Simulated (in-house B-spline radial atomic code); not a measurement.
# W⁵⁺: a fraction of an electron removed from 4d, part 2 of 2

Aim: the energy of W⁵⁺ as a fraction of an electron is removed from 4d, to see how far it bends away from a straight line.

Calculated with an in-house B-spline radial atomic code; scalar-relativistic (X2C) revTPSS, spin-polarised. Aim: the energy of W⁵⁺ as a fraction of an electron is removed from 4d, to see how far it bends away from a straight line.

## (7) 0.5 electron removed from 4d

Settings of the run:

```ini
Z = 74
electrons = 68.5
configuration = [Kr] 4d9.5 4f14 5s2 5p6 5d1
hamiltonian = x2c
method = revtpss,revtpss
spin_polarised = True
nucleus = fermi
rms_radius = 5.3658
mass_number = 184
atomic_mass = 183.95093318
speed_of_light = 137.035999084
```

From the record:

```text
status: converged
iterations: 8
energy [hartree]: {"total": -16130.8009527, "kinetic": 18182.7440706, "nuclear": -40129.0983701, "coulomb": 6139.39189202, "xc": -323.838545316}
orbitals [hartree, bohr; first row names the columns]:
  - ["name", "occ", "eps", "<r>"]
  - ["1s up", 1.0, -2549.7113, 0.017539]
  - ["1s down", 1.0, -2549.7113, 0.017539]
  - ["2s up", 1.0, -442.33111, 0.076756]
  - ["2s down", 1.0, -442.31665, 0.076755]
  - ["2p up", 3.0, -388.3655, 0.068881]
  - ["2p down", 3.0, -388.35351, 0.06888]
  - ["3s up", 1.0, -104.06308, 0.20048]
  - ["3s down", 1.0, -104.05738, 0.20047]
  - ["3p up", 3.0, -87.985364, 0.20053]
  - ["3p down", 3.0, -87.978122, 0.20052]
  - ["3d up", 5.0, -68.92325, 0.18232]
  - ["3d down", 5.0, -68.909958, 0.18232]
  - ["4s up", 1.0, -23.663823, 0.44922]
  - ["4s down", 1.0, -23.632793, 0.44929]
  - ["4p up", 3.0, -18.356053, 0.47654]
  - ["4p down", 3.0, -18.326279, 0.47665]
  - ["4d up", 5.0, -11.476219, 0.51002]
  - ["4d down", 4.5, -11.447578, 0.51019]
  - ["4f up", 7.0, -3.9070998, 0.5926]
  - ["4f down", 7.0, -3.8812986, 0.59222]
  - ["5s up", 1.0, -5.4615106, 1.0455]
  - ["5s down", 1.0, -5.43209, 1.0432]
  - ["5p up", 3.0, -4.0869018, 1.1871]
  - ["5p down", 3.0, -4.0507671, 1.1845]
  - ["5d up", 1.0, -2.4061705, 1.5253]
sum_r [bohr^k]: {"-1": 560.9324, "1": 31.65567, "2": 26.32339}
energy_minus_base [hartree]: 5.5933236
```

Run time: 0.24 s. Hardware: 1 thread, shared host.

## (8) 0.51 electron removed from 4d

The settings differ from step 7 so:

```diff
@@ -1,4 +1,4 @@
 Z = 74
-electrons = 68.5
-configuration = [Kr] 4d9.5 4f14 5s2 5p6 5d1
+electrons = 68.49
+configuration = [Kr] 4d9.49 4f14 5s2 5p6 5d1
 hamiltonian = x2c
```

From the record:

```text
status: converged
iterations: 8
energy [hartree]: {"total": -16130.6864241, "kinetic": 18182.6335387, "nuclear": -40128.1326507, "coulomb": 6138.63563075, "xc": -323.822942974}
orbitals [hartree, bohr; first row names the columns]:
  - ["name", "occ", "eps", "<r>"]
  - ["1s up", 1.0, -2549.7245, 0.017539]
  - ["1s down", 1.0, -2549.7245, 0.017539]
  - ["2s up", 1.0, -442.34439, 0.076756]
  - ["2s down", 1.0, -442.32969, 0.076755]
  - ["2p up", 3.0, -388.37881, 0.068881]
  - ["2p down", 3.0, -388.36662, 0.06888]
  - ["3s up", 1.0, -104.0751, 0.20048]
  - ["3s down", 1.0, -104.06929, 0.20047]
  - ["3p up", 3.0, -87.997404, 0.20053]
  - ["3p down", 3.0, -87.99003, 0.20052]
  - ["3d up", 5.0, -68.9355, 0.18232]
  - ["3d down", 5.0, -68.921974, 0.18232]
  - ["4s up", 1.0, -23.675243, 0.44921]
  - ["4s down", 1.0, -23.643626, 0.44928]
  - ["4p up", 3.0, -18.367324, 0.47653]
  - ["4p down", 3.0, -18.336983, 0.47663]
  - ["4d up", 5.0, -11.487298, 0.50999]
  - ["4d down", 4.49, -11.458121, 0.51016]
  - ["4f up", 7.0, -3.917622, 0.59239]
  - ["4f down", 7.0, -3.8914099, 0.59203]
  - ["5s up", 1.0, -5.4695443, 1.0452]
  - ["5s down", 1.0, -5.4400054, 1.043]
  - ["5p up", 3.0, -4.09433, 1.1867]
  - ["5p down", 3.0, -4.0581125, 1.1842]
  - ["5d up", 1.0, -2.4124475, 1.5243]
sum_r [bohr^k]: {"-1": 560.9194, "1": 31.64367, "2": 26.30412}
energy_minus_base [hartree]: 5.7078522
```

Run time: 0.24 s. Hardware: 1 thread, shared host.

## (9) 0.73 electron removed from 4d

The settings differ from step 8 so:

```diff
@@ -1,4 +1,4 @@
 Z = 74
-electrons = 68.49
-configuration = [Kr] 4d9.49 4f14 5s2 5p6 5d1
+electrons = 68.27
+configuration = [Kr] 4d9.27 4f14 5s2 5p6 5d1
 hamiltonian = x2c
```

From the record:

```text
status: converged
iterations: 8
energy [hartree]: {"total": -16128.1400105, "kinetic": 18180.1760985, "nuclear": -40106.7501912, "coulomb": 6121.9120718, "xc": -323.477989681}
orbitals [hartree, bohr; first row names the columns]:
  - ["name", "occ", "eps", "<r>"]
  - ["1s up", 1.0, -2550.0168, 0.017539]
  - ["1s down", 1.0, -2550.0167, 0.017539]
  - ["2s up", 1.0, -442.63845, 0.076755]
  - ["2s down", 1.0, -442.61831, 0.076753]
  - ["2p up", 3.0, -388.67372, 0.06888]
  - ["2p down", 3.0, -388.657, 0.068878]
  - ["3s up", 1.0, -104.34134, 0.20047]
  - ["3s down", 1.0, -104.3332, 0.20046]
  - ["3p up", 3.0, -88.26418, 0.20052]
  - ["3p down", 3.0, -88.25389, 0.20051]
  - ["3d up", 5.0, -69.206898, 0.1823]
  - ["3d down", 5.0, -69.188213, 0.1823]
  - ["4s up", 1.0, -23.928104, 0.44899]
  - ["4s down", 1.0, -23.883523, 0.44907]
  - ["4p up", 3.0, -18.616872, 0.47617]
  - ["4p down", 3.0, -18.573995, 0.47631]
  - ["4d up", 5.0, -11.732596, 0.50922]
  - ["4d down", 4.27, -11.691575, 0.50948]
  - ["4f up", 7.0, -4.1507847, 0.58788]
  - ["4f down", 7.0, -4.1154554, 0.58799]
  - ["5s up", 1.0, -5.6473091, 1.0402]
  - ["5s down", 1.0, -5.6151515, 1.0383]
  - ["5p up", 3.0, -4.2587639, 1.1784]
  - ["5p down", 3.0, -4.2207081, 1.1763]
  - ["5d up", 1.0, -2.5517115, 1.5025]
sum_r [bohr^k]: {"-1": 560.6309, "1": 31.3822, "2": 25.88847}
energy_minus_base [hartree]: 8.25426584
```

It took 0.27 s on 1 thread, shared host.

## (10) 0.82 electron removed from 4d

The settings differ from step 9 so:

```diff
@@ -1,4 +1,4 @@
 Z = 74
-electrons = 68.27
-configuration = [Kr] 4d9.27 4f14 5s2 5p6 5d1
+electrons = 68.18
+configuration = [Kr] 4d9.18 4f14 5s2 5p6 5d1
 hamiltonian = x2c
```

From the record:

```text
status: converged
iterations: 8
energy [hartree]: {"total": -16127.0834381, "kinetic": 18179.1564871, "nuclear": -40097.9283153, "coulomb": 6115.02434748, "xc": -323.335957433}
orbitals [hartree, bohr; first row names the columns]:
  - ["name", "occ", "eps", "<r>"]
  - ["1s up", 1.0, -2550.1374, 0.017539]
  - ["1s down", 1.0, -2550.1373, 0.017539]
  - ["2s up", 1.0, -442.75979, 0.076754]
  - ["2s down", 1.0, -442.73742, 0.076753]
  - ["2p up", 3.0, -388.7954, 0.06888]
  - ["2p down", 3.0, -388.77682, 0.068878]
  - ["3s up", 1.0, -104.45127, 0.20047]
  - ["3s down", 1.0, -104.44219, 0.20046]
  - ["3p up", 3.0, -88.374339, 0.20051]
  - ["3p down", 3.0, -88.362855, 0.2005]
  - ["3d up", 5.0, -69.318954, 0.18229]
  - ["3d down", 5.0, -69.298151, 0.18229]
  - ["4s up", 1.0, -24.032429, 0.4489]
  - ["4s down", 1.0, -23.982516, 0.44899]
  - ["4p up", 3.0, -18.719821, 0.47602]
  - ["4p down", 3.0, -18.671788, 0.47618]
  - ["4d up", 5.0, -11.833792, 0.5089]
  - ["4d down", 4.18, -11.787897, 0.5092]
  - ["4f up", 7.0, -4.2470797, 0.58609]
  - ["4f down", 7.0, -4.2079775, 0.58638]
  - ["5s up", 1.0, -5.7205865, 1.0382]
  - ["5s down", 1.0, -5.6873494, 1.0364]
  - ["5p up", 3.0, -4.3265849, 1.1751]
  - ["5p down", 3.0, -4.2877669, 1.1731]
  - ["5d up", 1.0, -2.6093212, 1.4939]
sum_r [bohr^k]: {"-1": 560.5119, "1": 31.27659, "2": 25.72278}
energy_minus_base [hartree]: 9.31083822
```

It took 0.23 s on 1 thread, shared host.

## (11) 0.89 electron removed from 4d

The settings differ from step 10 so:

```diff
@@ -1,4 +1,4 @@
 Z = 74
-electrons = 68.18
-configuration = [Kr] 4d9.18 4f14 5s2 5p6 5d1
+electrons = 68.11
+configuration = [Kr] 4d9.11 4f14 5s2 5p6 5d1
 hamiltonian = x2c
```

From the record:

```text
status: converged
iterations: 8
energy [hartree]: {"total": -16126.2556537, "kinetic": 18178.3576695, "nuclear": -40091.0373289, "coulomb": 6109.64913713, "xc": -323.225131458}
orbitals [hartree, bohr; first row names the columns]:
  - ["name", "occ", "eps", "<r>"]
  - ["1s up", 1.0, -2550.2316, 0.017539]
  - ["1s down", 1.0, -2550.2314, 0.017539]
  - ["2s up", 1.0, -442.85457, 0.076754]
  - ["2s down", 1.0, -442.83047, 0.076752]
  - ["2p up", 3.0, -388.89046, 0.06888]
  - ["2p down", 3.0, -388.87043, 0.068877]
  - ["3s up", 1.0, -104.53719, 0.20046]
  - ["3s down", 1.0, -104.52736, 0.20045]
  - ["3p up", 3.0, -88.460423, 0.20051]
  - ["3p down", 3.0, -88.448009, 0.20049]
  - ["3d up", 5.0, -69.406516, 0.18228]
  - ["3d down", 5.0, -69.384063, 0.18229]
  - ["4s up", 1.0, -24.113917, 0.44883]
  - ["4s down", 1.0, -24.059846, 0.44892]
  - ["4p up", 3.0, -18.800232, 0.4759]
  - ["4p down", 3.0, -18.748176, 0.47608]
  - ["4d up", 5.0, -11.912834, 0.50865]
  - ["4d down", 4.11, -11.863135, 0.50899]
  - ["4f up", 7.0, -4.3223352, 0.58472]
  - ["4f down", 7.0, -4.2802811, 0.58514]
  - ["5s up", 1.0, -5.7777995, 1.0366]
  - ["5s down", 1.0, -5.7437193, 1.035]
  - ["5p up", 3.0, -4.3795533, 1.1725]
  - ["5p down", 3.0, -4.3401384, 1.1707]
  - ["5d up", 1.0, -2.6543816, 1.4873]
sum_r [bohr^k]: {"-1": 560.4189, "1": 31.19496, "2": 25.59558}
energy_minus_base [hartree]: 10.1386226
```

Run time: 0.23 s. Hardware: 1 thread, shared host.

## (12) 1 electron removed from 4d

The settings differ from step 11 so:

```diff
@@ -1,4 +1,4 @@
 Z = 74
-electrons = 68.11
-configuration = [Kr] 4d9.11 4f14 5s2 5p6 5d1
+electrons = 68.0
+configuration = [Kr] 4d9 4f14 5s2 5p6 5d1
 hamiltonian = x2c
```

From the record:

```text
status: converged
iterations: 8
energy [hartree]: {"total": -16124.9441817, "kinetic": 18177.0920969, "nuclear": -40080.156896, "coulomb": 6101.17097696, "xc": -323.050359473}
orbitals [hartree, bohr; first row names the columns]:
  - ["name", "occ", "eps", "<r>"]
  - ["1s up", 1.0, -2550.3803, 0.017539]
  - ["1s down", 1.0, -2550.3801, 0.017539]
  - ["2s up", 1.0, -443.00425, 0.076754]
  - ["2s down", 1.0, -442.9774, 0.076751]
  - ["2p up", 3.0, -389.04055, 0.068879]
  - ["2p down", 3.0, -389.01824, 0.068877]
  - ["3s up", 1.0, -104.6729, 0.20046]
  - ["3s down", 1.0, -104.66191, 0.20045]
  - ["3p up", 3.0, -88.596404, 0.2005]
  - ["3p down", 3.0, -88.582529, 0.20049]
  - ["3d up", 5.0, -69.544826, 0.18227]
  - ["3d down", 5.0, -69.519775, 0.18228]
  - ["4s up", 1.0, -24.242577, 0.44871]
  - ["4s down", 1.0, -24.181949, 0.44881]
  - ["4p up", 3.0, -18.927184, 0.47572]
  - ["4p down", 3.0, -18.868786, 0.47591]
  - ["4d up", 5.0, -12.037625, 0.50826]
  - ["4d down", 4.0, -11.981928, 0.50864]
  - ["4f up", 7.0, -4.4412217, 0.5826]
  - ["4f down", 7.0, -4.3944983, 0.58322]
  - ["5s up", 1.0, -5.8680892, 1.0342]
  - ["5s down", 1.0, -5.8326779, 1.0327]
  - ["5p up", 3.0, -4.4631723, 1.1685]
  - ["5p down", 3.0, -4.422812, 1.1669]
  - ["5d up", 1.0, -2.7256335, 1.4772]
sum_r [bohr^k]: {"-1": 560.2721, "1": 31.06759, "2": 25.39856}
energy_minus_base [hartree]: 11.4500947
```

Run time: 0.24 s. Hardware: 1 thread, shared host.

## (13) Energy against the fraction

What follows sums up all 2 parts.

| fraction | energy change (eV) | less the straight line (eV) | level 4d down (eV) | sum of <r²> (bohr²) |
| --- | --- | --- | --- | --- |
| 0 | 0.0000 | 0.0000 | -297.38 | 27.332 |
| 0.09 | 26.8767 | -1.1649 | -299.89 | 27.144 |
| 0.21 | 63.0651 | -2.3652 | -303.26 | 26.897 |
| 0.27 | 81.3113 | -2.8134 | -304.95 | 26.776 |
| 0.4 | 121.1948 | -3.4344 | -308.64 | 26.518 |
| 0.5 | 152.2021 | -3.5844 | -311.50 | 26.323 |
| 0.51 | 155.3186 | -3.5836 | -311.79 | 26.304 |
| 0.73 | 224.6100 | -2.8382 | -318.14 | 25.888 |
| 0.82 | 253.3608 | -2.1290 | -320.77 | 25.723 |
| 0.89 | 275.8860 | -1.4139 | -322.81 | 25.596 |
| 1 | 311.5729 | 0.0000 | -326.04 | 25.399 |

**Reading.** From fraction 0 to 1 the energy changes by 311.573 eV. It sags under the straight line by up to 3.58 eV (at 0.5). Slater's transition state, the slope from the orbital energy at fraction 0.5 (Janak's theorem), gives 311.504 eV for the whole step.
